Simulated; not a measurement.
## CH₅AlClN, SMILES [NH2][AlH][CH2]Cl: energies of removing a hydrogen, step by step

Program: the Python package of the program (0.2.0).

The script reads `ch5alcln.xyz`:
```text
9

N    -0.04790    1.99040    0.09110
Al    0.74830    0.32270    0.00250
C    -0.38750   -1.32650   -0.06740
Cl    0.78310   -2.74020   -0.12350
H    -0.70790    2.02250    0.90680
H    -0.72450    2.11290   -0.75420
H     2.37210    0.22540   -0.01060
H    -0.94850   -1.36310    0.84980
H    -0.99870   -1.29040   -0.91170
```

At the Python prompt:
```pycon
>>> import dft as az
>>> def total_energy(molecule, charge=0, unpaired=0):
...     calc = molecule.calculation().basis(gaussian="pcseg-2").functional("hf")
...     if charge:
...         calc = calc.charge(charge)
...     if unpaired:
...         calc = calc.spin("collinear", total=unpaired)
...     return calc.run().report["free_energy_ev"]
...
>>> def without(molecule, index):
...     rest = az.Crystal.molecule()
...     for i, site in enumerate(molecule.cartesian_sites):
...         if i != index:
...             rest = rest.atom(site.symbol, site.position_ang)
...     return rest
...
>>> mol = az.Crystal.molecule_from_extxyz("ch5alcln.xyz")
>>> whole = total_energy(mol, 0)

>>> hydrogen = total_energy(az.Crystal.molecule().atom("H", (0, 0, 0)), 0, 1)
>>> print(f"E(molecule) = {whole:.5f} eV, E(H) = {hydrogen:.5f} eV")
E(molecule) = -21679.33600 eV, E(H) = -13.60238 eV
>>> for index in [5, 6, 8]:
...     radical = total_energy(without(mol, index), 0, 1)
...     print(f"H{index}: homolysis {(radical + hydrogen - whole):.3f} eV")
...     anion = total_energy(without(mol, index), -1)
...     print(f"H{index}: loss of a proton {(anion - whole):.3f} eV")
...
H5: homolysis 3.413 eV
H5: loss of a proton 17.034 eV
H6: homolysis 2.964 eV
H6: loss of a proton 16.869 eV
H8: homolysis 3.659 eV
H8: loss of a proton 17.169 eV
```

Notes:
- Total energies depend on the basis set; only differences at equal settings carry meaning.
- The geometry is a force-field or estimated start, not a minimum of this method, and the basis set is short of its limit. All parts are taken at fixed geometry, without zero-point energy.
- Hartree-Fock leaves correlation out, so bond, atomisation and ionisation energies come out well too low.
- Anions want diffuse functions, which this basis lacks.
- Run time: 50 s on 1 thread of Arm Neoverse V2, with other jobs on the host, peak memory 0.7 GiB.

(Lines on the test bed's own set-up are left out of the output.)
